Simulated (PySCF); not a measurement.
# CuI₃: ligand-field states

Wanted: ligand-field states for CuI₃.

Programs: PySCF 2.14.0, with routines of our own; each step states its level. All values are computed. Atoms count from 0.

### Step 1. The system as given

4 atoms, charge 0, states of the metal's open shell are computed; geometry from: model start, shaken.

### Step 2. Geometry optimisation at PBE0-D3(BJ)/def2-TZVP

What the job is given:

```
{"job": {"xc": "PBE0", "basis": "def2-TZVP", "d3": "d3bj", "grid": 1, "maxiter": 45, "kind": "geom"}, "charge": 0, "metal": "Cu", "open_shell": "d8"}
Cu     0.000020     0.004480    -0.004110
I      2.406640    -0.006820    -0.014870
I     -1.209100     2.115880    -0.007380
I     -1.219310    -2.088430     0.005350
```

Run with:

```console
$ OMP_NUM_THREADS=1 python lf_run.py task.json out
```

This one command runs all jobs of the session in turn.

The log of the run:

```text
step   0  E = -2533.52445176  max force = 0.014048
step   1  E = -2533.52870434  max force = 0.006551
step   2  E = -2533.53346432  max force = 0.009609
step   3  E = -2533.53888769  max force = 0.010208
step   4  E = -2533.54251082  max force = 0.008416
step   5  E = -2533.54285979  max force = 0.006210
step   6  E = -2533.54368756  max force = 0.001984
step   7  E = -2533.54375796  max force = 0.001159
step   8  E = -2533.54374378  max force = 0.000386
step   9  E = -2533.54372556  max force = 0.000546
step  10  E = -2533.54374059  max force = 0.000429
step  11  E = -2533.54374005  max force = 0.000420
optimisation converged
```

It took 9.8 min on 1 thread of Arm Neoverse V2, shared host; peak memory 0.86 GiB.

Relaxation path:

```tsv
step	energy from step 0 (eV)	largest force component (eV/Å)
0	0.0000	0.7224
1	-0.1157	0.3369
2	-0.2452	0.4941
3	-0.3928	0.5249
4	-0.4914	0.4328
5	-0.5009	0.3193
6	-0.5234	0.1020
7	-0.5253	0.0596
8	-0.5250	0.0198
9	-0.5245	0.0281
10	-0.5249	0.0221
11	-0.5249	0.0216
```

Distances of close pairs at the start and the end, largest changes first:

```tsv
bond	before (Å)	after (Å)	change (Å)
Cu0–I3	2.422	2.550	+0.128
Cu0–I1	2.407	2.456	+0.049
Cu0–I2	2.433	2.450	+0.017
```

Final coordinates:

```tsv
atom	x (Å)	y (Å)	z (Å)
Cu0	0.32067	0.60121	-0.00829
I1	2.41475	-0.68163	-0.01167
I2	-1.84897	1.73853	-0.00334
I3	-0.90820	-1.63300	0.00230
```

```tsv
at the end point	value
point group (found at 0.08 Å tolerance)	C2v
rotational constants (GHz, main isotopes)	0.904, 0.331, 0.242
dipole moment (D)	0.11
⟨S²⟩	2.009
```

### Step 3. Ligand-field states: state-averaged CASSCF

What the job is given:

```
{"job": {"kind": "lf", "basis": {"metal": "x2c-TZVPall", "ligand": "x2c-SVPall"}, "nevpt": true}, "charge": 0, "metal": "Cu", "open_shell": "d8"}
Cu     0.000000     0.000000     0.000000
I      2.451326     0.081946    -0.000000
I     -2.451326     0.081946    -0.000000
I     -0.000000     2.549799    -0.000000
```

With the program's defaults for keys left out, this is: state-averaged CASSCF of the metal d shell, SC-NEVPT2 on the averaged canonical orbitals, state-interaction spin-orbit coupling.

The log of the run:

```text
basis functions 156, electrons 188, active (8e, 5o)
stage 1: DIIS on the effective Fock matrix, level shift 0.30
cycle   1  E = -22988.5420367976  dE = -2.299e+04  max|g| = 1.077e+00
cycle   2  E = -22989.0287115591  dE = -4.867e-01  max|g| = 5.407e-01
cycle   3  E = -22988.9173186317  dE =  1.114e-01  max|g| = 2.151e-01
cycle   4  E = -22989.0569651141  dE = -1.396e-01  max|g| = 1.313e-01
cycle   5  E = -22989.1018171673  dE = -4.485e-02  max|g| = 4.761e-02
cycle   6  E = -22989.0940494205  dE =  7.768e-03  max|g| = 4.589e-02
cycle   7  E = -22989.0688124043  dE =  2.524e-02  max|g| = 1.784e-01
cycle   8  E = -22989.1260575113  dE = -5.725e-02  max|g| = 6.540e-02
cycle   9  E = -22989.0746578442  dE =  5.140e-02  max|g| = 2.313e-01
cycle  10  E = -22989.0776115805  dE = -2.954e-03  max|g| = 3.634e-01
cycle  11  E = -22989.0602984158  dE =  1.731e-02  max|g| = 4.360e-01
...
cycle  54  E = -22989.3373883513  dE = -8.005e-06  max|g| = 6.420e-03
cycle  55  E = -22989.3374015479  dE = -1.320e-05  max|g| = 9.437e-04
cycle  56  E = -22989.3374045847  dE = -3.037e-06  max|g| = 3.593e-04
cycle  57  E = -22989.3374066689  dE = -2.084e-06  max|g| = 5.243e-04
cycle  58  E = -22989.3374069853  dE = -3.164e-07  max|g| = 1.951e-04
cycle  59  E = -22989.3374071322  dE = -1.469e-07  max|g| = 1.044e-04
cycle  60  E = -22989.3374071869  dE = -5.474e-08  max|g| = 8.752e-05
cycle  61  E = -22989.3374072101  dE = -2.317e-08  max|g| = 4.054e-05
cycle  62  E = -22989.3374072175  dE = -7.363e-09  max|g| = 2.210e-05
cycle  63  E = -22989.3374072195  dE = -2.034e-09  max|g| = 1.369e-05
cycle  64  E = -22989.3374072198  dE = -2.801e-10  max|g| = 5.288e-06
converged average energy = -22989.3374072198

 mult deg   label        CASSCF/cm-1   NEVPT2/cm-1
   1   1   1A1                 0.0           0.0
   1   1   1A1            -53600.6        5321.8
   3   1   3B1            -57746.5        7217.0
   1   1   1A2            -43387.4        9424.1
   3   1   3A2            -45554.9       10453.9
   1   1   1B1            -46955.2       11079.8
   1   1   1A1            -41193.5       12877.6
   3   1   3B2            -49071.7       15971.7
   3   1   3B2            -41816.9       16107.9
   1   1   1A1            -32473.7       16287.7
   3   1   3A1            -41520.0       17296.6
   1   1   1B2            -47669.9       17487.1
   1   1   1B2            -37119.1       17950.6
   3   1   3A2            -38769.8       19813.5
   3   1   3B1            -42430.2       21120.7
   1   1   1B1            -35496.3       21266.6
   1   1   1B1            -29096.3       21444.4
   3   1   3B1            -44844.8       22183.5
   1   1   1A2            -33364.3       23091.3
   1   1   1A1            -18978.5       23731.9
   1   1   1B2            -32513.7       25148.6
   1   1   1A2             -7818.1       25711.2
   3   1   3B2            -34505.4       26611.8
   3   1   3A2            -12591.7       28619.2
   1   1   1A1             -8428.7       32514.7

spin-orbit levels / cm-1
      0.00  x1  1A1 0.97
   5161.55  x1  1A1 0.86 3B1 0.10
   6641.63  x1  3B1 0.71 1A1 0.11 1A1 0.06
   6970.75  x1  3B1 0.91 1A2 0.06
   7062.82  x1  3B1 0.95
   8884.04  x1  3A2 0.51 1B1 0.43
   9718.61  x1  1A2 0.91 3B1 0.05
  10328.21  x1  3A2 0.75 1A1 0.11 3B1 0.10
  10653.85  x1  3A2 0.95
  12030.87  x1  3A2 0.44 1B1 0.39 3B2 0.11
  13302.83  x1  1A1 0.63 3B2 0.17 3A2 0.17
  14745.12  x1  3B2 0.44 1A1 0.38 3B1 0.05
  15571.51  x1  3B2 0.34 3A1 0.27 3B2 0.26
  15761.74  x1  3B2 0.54 3B2 0.34 3B1 0.05
  15959.37  x1  3B2 0.49 3A1 0.17 1B1 0.16
  16080.12  x1  3B2 0.41 3A2 0.19 1A1 0.10
  16333.37  x1  3A1 0.52 1B2 0.16 1B2 0.14
  16387.26  x1  3B2 0.77 3B2 0.16
  17031.12  x1  1B2 0.51 1B2 0.23 3B1 0.10
  17262.85  x1  1A1 0.29 3B2 0.28 3B2 0.26
  17922.33  x1  3A1 0.62 3B2 0.17 3B2 0.14
  17946.40  x1  3A1 0.71 3B2 0.11 3B2 0.09
  18444.64  x1  3A1 0.38 1B2 0.25 3A2 0.22
  19137.40  x1  3A2 0.38 1A1 0.18 3B1 0.18
  19668.87  x1  1B2 0.42 3A2 0.41 3B1 0.14
  20091.03  x1  3A2 0.77 1B1 0.19 3B2 0.03
  20825.66  x1  3B1 0.47 1A2 0.30 3B2 0.09
  21286.22  x1  1B1 0.50 1B1 0.20 3A2 0.16
  21945.31  x1  3B1 0.51 3B1 0.30 1B2 0.07
  21996.95  x1  3B1 0.76 1A1 0.10 3A2 0.06
```

It took 33 s on 1 thread of Arm Neoverse V2, shared host; peak memory 0.52 GiB.

Warnings kept with the result: an active orbital is not mainly the metal shell.

An active orbital is only 0 % metal, under the run's own bar for a metal shell, so levels, ζ, ground spin and magnetism of this run may not be those of the metal's shell and are not read here.

### Step 4. Ligand-field states: state-averaged CASSCF (basis x2c-TZVPall)

What the job is given:

```
{"job": {"kind": "lf", "basis": "x2c-TZVPall", "nevpt": true}, "charge": 0, "metal": "Cu", "open_shell": "d8"}
Cu     0.000000     0.000000     0.000000
I      2.451326     0.081946    -0.000000
I     -2.451326     0.081946    -0.000000
I     -0.000000     2.549799    -0.000000
```

With the program's defaults for keys left out, this is: state-averaged CASSCF of the metal d shell, SC-NEVPT2 on the averaged canonical orbitals, state-interaction spin-orbit coupling.

The log of the run:

```text
basis functions 228, electrons 188, active (8e, 5o)
stage 1: DIIS on the effective Fock matrix, level shift 0.30
cycle   1  E = -22990.8727435133  dE = -2.299e+04  max|g| = 8.286e-01
cycle   2  E = -22991.3881747442  dE = -5.154e-01  max|g| = 5.736e-01
cycle   3  E = -22991.3158618080  dE =  7.231e-02  max|g| = 1.672e-01
cycle   4  E = -22991.3732424652  dE = -5.738e-02  max|g| = 1.473e-01
cycle   5  E = -22991.4540985814  dE = -8.086e-02  max|g| = 1.191e-01
cycle   6  E = -22991.4733028535  dE = -1.920e-02  max|g| = 5.866e-02
cycle   7  E = -22991.4746331058  dE = -1.330e-03  max|g| = 3.787e-02
cycle   8  E = -22991.4444379065  dE =  3.020e-02  max|g| = 9.145e-02
cycle   9  E = -22991.4458176443  dE = -1.380e-03  max|g| = 1.300e-01
cycle  10  E = -22991.3826899869  dE =  6.313e-02  max|g| = 1.857e-01
cycle  11  E = -22991.3990851083  dE = -1.640e-02  max|g| = 1.763e-01
...
cycle  48  E = -22991.6950144110  dE = -1.622e-04  max|g| = 6.510e-03
cycle  49  E = -22991.6950962524  dE = -8.184e-05  max|g| = 2.263e-03
cycle  50  E = -22991.6951177674  dE = -2.152e-05  max|g| = 8.248e-04
cycle  51  E = -22991.6951227947  dE = -5.027e-06  max|g| = 5.745e-04
cycle  52  E = -22991.6951237918  dE = -9.971e-07  max|g| = 2.672e-04
cycle  53  E = -22991.6951239904  dE = -1.986e-07  max|g| = 9.438e-05
cycle  54  E = -22991.6951240235  dE = -3.316e-08  max|g| = 4.950e-05
cycle  55  E = -22991.6951240317  dE = -8.164e-09  max|g| = 1.724e-05
cycle  56  E = -22991.6951240345  dE = -2.794e-09  max|g| = 1.580e-05
cycle  57  E = -22991.6951240358  dE = -1.284e-09  max|g| = 1.057e-05
cycle  58  E = -22991.6951240360  dE = -2.728e-10  max|g| = 3.147e-06
converged average energy = -22991.6951240360

 mult deg   label        CASSCF/cm-1   NEVPT2/cm-1
   1   1   1A1                 0.0           0.0
   1   1   1A1            -53417.4        4515.0
   3   1   3B1            -57476.2        6777.6
   1   1   1A2            -43199.3        8440.3
   3   1   3A2            -45362.3        9608.8
   1   1   1B1            -46916.9        9918.8
   1   1   1A1            -41237.6       11751.5
   1   1   1A1            -32454.8       14889.1
   3   1   3B2            -48738.9       15290.0
   3   1   3B2            -41612.6       15300.2
   3   1   3A1            -41324.2       16190.4
   1   1   1B2            -36999.1       16720.6
   1   1   1B2            -47286.0       16879.9
   3   1   3A2            -38620.4       18915.1
   3   1   3B1            -42152.4       20360.1
   1   1   1B1            -35062.3       20388.6
   1   1   1B1            -28758.7       20520.9
   3   1   3B1            -44463.9       21424.4
   1   1   1A2            -33308.8       21793.1
   1   1   1A1            -19034.7       22592.7
   1   1   1A2             -7746.6       23761.7
   1   1   1B2            -32181.2       24140.6
   3   1   3B2            -34173.9       25731.3
   3   1   3A2            -12473.6       26879.5
   1   1   1A1             -8352.1       30442.0

spin-orbit levels / cm-1
      0.00  x1  1A1 0.97
   4396.73  x1  1A1 0.89 3B1 0.07
   6080.56  x1  3B1 0.69 1A1 0.08 1A1 0.08
   6486.82  x1  3B1 0.88 1A2 0.09
   6604.30  x1  3B1 0.94
   7889.04  x1  1B1 0.48 3A2 0.47
   8804.23  x1  1A2 0.89 3B1 0.07 3B2 0.03
   9511.58  x1  3A2 0.71 3B1 0.13 1A1 0.12
   9834.79  x1  3A2 0.94
  11105.95  x1  3A2 0.49 1B1 0.37 3B2 0.09
  12336.32  x1  1A1 0.63 3A2 0.19 3B2 0.14
  13686.33  x1  1A1 0.47 3B2 0.34 3B1 0.05
  14721.38  x1  3B2 0.35 3A1 0.31 3B2 0.17
  15024.63  x1  3B2 0.56 3B2 0.30 3B1 0.05
  15118.22  x1  3B2 0.42 3A1 0.24 1B1 0.14
  15227.29  x1  3B2 0.36 3A2 0.18 3B2 0.16
  15336.62  x1  3A1 0.52 1B2 0.20 1B2 0.08
  15620.84  x1  3B2 0.74 3B2 0.18 1B1 0.03
  16205.27  x1  1B2 0.44 1B2 0.26 3A1 0.10
  16351.37  x1  3B2 0.35 3B2 0.27 1A1 0.23
  16971.83  x1  3A1 0.64 3B2 0.15 3B2 0.11
  16973.65  x1  3A1 0.55 3B2 0.22 3B2 0.15
  17568.12  x1  1B2 0.38 3A1 0.30 3A2 0.19
  18217.38  x1  3A2 0.39 3B1 0.18 1A1 0.14
  18686.10  x1  3A2 0.46 1B2 0.37 3B1 0.14
  19211.68  x1  3A2 0.74 1B1 0.21 3B2 0.04
  19881.13  x1  3B1 0.39 1A2 0.36 3B2 0.10
  20363.66  x1  1B1 0.49 3A2 0.18 1B1 0.17
  21173.18  x1  3B1 0.51 3B1 0.30 1B2 0.08
  21201.62  x1  3B1 0.75 1A1 0.12 3A2 0.06
```

Run time: 77 s. Hardware: 1 thread of Arm Neoverse V2, shared host; peak memory 0.88 GiB.

Warnings kept with the result: an active orbital is not mainly the metal shell.

An active orbital is only 0 % metal, under the run's own bar for a metal shell, so levels, ζ, ground spin and magnetism of this run may not be those of the metal's shell and are not read here.

### Step 5. Ligand-field states: state-averaged CASSCF (avg hs)

What the job is given:

```
{"job": {"kind": "lf", "basis": {"metal": "x2c-TZVPall", "ligand": "x2c-SVPall"}, "nevpt": true, "avg": "hs"}, "charge": 0, "metal": "Cu", "open_shell": "d8"}
Cu     0.000000     0.000000     0.000000
I      2.451326     0.081946    -0.000000
I     -2.451326     0.081946    -0.000000
I     -0.000000     2.549799    -0.000000
```

Level: state-averaged CASSCF of the metal d shell, SC-NEVPT2 on the averaged canonical orbitals, state-interaction spin-orbit coupling.

The log of the run:

```text
basis functions 156, electrons 188, active (8e, 5o)
stage 1: DIIS on the effective Fock matrix, level shift 0.30
cycle   1  E = -22988.5559222867  dE = -2.299e+04  max|g| = 1.077e+00
cycle   2  E = -22989.0591996234  dE = -5.033e-01  max|g| = 5.415e-01
cycle   3  E = -22988.9494504735  dE =  1.097e-01  max|g| = 2.124e-01
cycle   4  E = -22989.0763469799  dE = -1.269e-01  max|g| = 1.259e-01
cycle   5  E = -22989.1245231596  dE = -4.818e-02  max|g| = 4.884e-02
cycle   6  E = -22989.1097290402  dE =  1.479e-02  max|g| = 9.123e-02
cycle   7  E = -22989.1325111078  dE = -2.278e-02  max|g| = 5.043e-02
cycle   8  E = -22989.1128689611  dE =  1.964e-02  max|g| = 2.078e-01
cycle   9  E = -22989.1448988906  dE = -3.203e-02  max|g| = 2.080e-01
cycle  10  E = -22989.0551574017  dE =  8.974e-02  max|g| = 4.706e-01
cycle  11  E = -22989.1319451151  dE = -7.679e-02  max|g| = 3.598e-01
...
cycle  47  E = -22989.3523090925  dE = -2.466e-05  max|g| = 1.326e-03
cycle  48  E = -22989.3523147558  dE = -5.663e-06  max|g| = 6.642e-04
cycle  49  E = -22989.3523173837  dE = -2.628e-06  max|g| = 3.060e-04
cycle  50  E = -22989.3523181941  dE = -8.104e-07  max|g| = 2.304e-04
cycle  51  E = -22989.3523186848  dE = -4.908e-07  max|g| = 1.784e-04
cycle  52  E = -22989.3523188459  dE = -1.610e-07  max|g| = 1.226e-04
cycle  53  E = -22989.3523188894  dE = -4.354e-08  max|g| = 4.676e-05
cycle  54  E = -22989.3523188971  dE = -7.687e-09  max|g| = 2.105e-05
cycle  55  E = -22989.3523188988  dE = -1.666e-09  max|g| = 3.026e-05
cycle  56  E = -22989.3523188993  dE = -5.311e-10  max|g| = 1.925e-05
cycle  57  E = -22989.3523188996  dE = -2.656e-10  max|g| = 3.043e-06
converged average energy = -22989.3523188996

 mult deg   label        CASSCF/cm-1   NEVPT2/cm-1
   1   1   1A1                 0.0           0.0
   1   1   1A1            -54780.2       12667.1
   3   1   3B1            -58776.7       13985.3
   1   1   1A2            -44262.2       16370.8
   1   1   1B1            -48003.7       17159.4
   3   1   3A2            -46343.0       17348.6
   1   1   1A1            -42768.6       19392.4
   1   1   1A1            -32497.4       20022.4
   3   1   3B2            -42071.5       22885.3
   3   1   3B2            -49438.6       23416.4
   3   1   3A1            -42567.3       23653.0
   1   1   1B2            -37326.4       24564.2
   1   1   1B2            -48012.1       25238.3
   3   1   3A2            -40146.2       26600.8
   1   1   1B1            -26819.1       27005.5
   3   1   3B1            -43155.8       27400.1
   1   1   1B1            -37168.5       28973.7
   3   1   3B1            -45586.2       29698.9
   1   1   1A2            -34941.3       29736.2
   1   1   1A2             -8277.5       30553.7
   1   1   1A1            -18092.3       30588.4
   1   1   1B2            -32660.3       31172.3
   3   1   3B2            -34899.8       32884.6
   3   1   3A2            -13132.1       34717.5
   1   1   1A1             -9033.1       40641.2

spin-orbit levels / cm-1
      0.00  x1  1A1 0.99
  12379.37  x1  1A1 0.80 3B1 0.16
  13199.63  x1  3B1 0.65 1A1 0.17 1A1 0.06
  13583.21  x1  3B1 0.90 1A2 0.07
  13680.41  x1  3B1 0.94
  15188.70  x1  1B1 0.53 3A2 0.42
  16603.11  x1  1A2 0.91 3B1 0.05
  17050.73  x1  3A2 0.71 1A1 0.13 3B1 0.10
  17471.58  x1  3A2 0.95
  18685.70  x1  3A2 0.54 1B1 0.35 3B2 0.06
  19419.70  x1  1A1 0.76 3B2 0.12 3B1 0.04
  19830.77  x1  1A1 0.65 3A2 0.19 3B2 0.12
  22124.22  x1  3B2 0.43 3A1 0.32 3B2 0.07
  22596.69  x1  3A1 0.38 3B2 0.26 3B2 0.24
  22637.62  x1  3B2 0.52 3B2 0.12 3B1 0.10
  22707.03  x1  3A1 0.58 1B2 0.18 3B1 0.08
  22740.01  x1  3B2 0.52 3B2 0.25 3A1 0.16
  23185.68  x1  3B2 0.64 3B2 0.26 1B1 0.04
  23792.14  x1  3B2 0.51 3B2 0.17 3A2 0.10
  23963.41  x1  1B2 0.28 1B2 0.27 3A1 0.17
  24458.02  x1  3A1 0.49 3B2 0.29 1B1 0.08
  24587.95  x1  3A1 0.42 3B2 0.36 3B2 0.14
  25537.13  x1  1B2 0.53 3A2 0.25 3A1 0.17
  25565.89  x1  3A2 0.36 3B2 0.20 3B1 0.13
  26091.78  x1  1B2 0.45 3A2 0.31 3B1 0.19
  26251.28  x1  1B1 0.52 3A2 0.39
  27057.93  x1  3B1 0.56 1A2 0.24 3B2 0.08
  27529.93  x1  3A2 0.55 1B1 0.28 3B2 0.05
  28278.66  x1  3B1 0.69 1A1 0.12 3A2 0.11
  28507.59  x1  3B1 0.46 3B1 0.22 3A2 0.11
```

Run time: 29 s. Hardware: 1 thread of Arm Neoverse V2, shared host; peak memory 0.58 GiB.

Warnings kept with the result: an active orbital is not mainly the metal shell.

An active orbital is only 0 % metal, under the run's own bar for a metal shell, so levels, ζ, ground spin and magnetism of this run may not be those of the metal's shell and are not read here.

### Step 6. What came out

| quantity | value |
| --- | --- |
| point group | C2v |
| rotational constants (main isotopes) | 0.90, 0.33, 0.24 GHz |

**Reading.** The optimisation took 11 steps and gained 0.525 eV; among the close pairs (by a distance rule), Cu0–I3 changed most, from 2.422 to 2.550 Å. Steps 3, 4, 5 are set aside: its active space failed the test for the metal's shell.
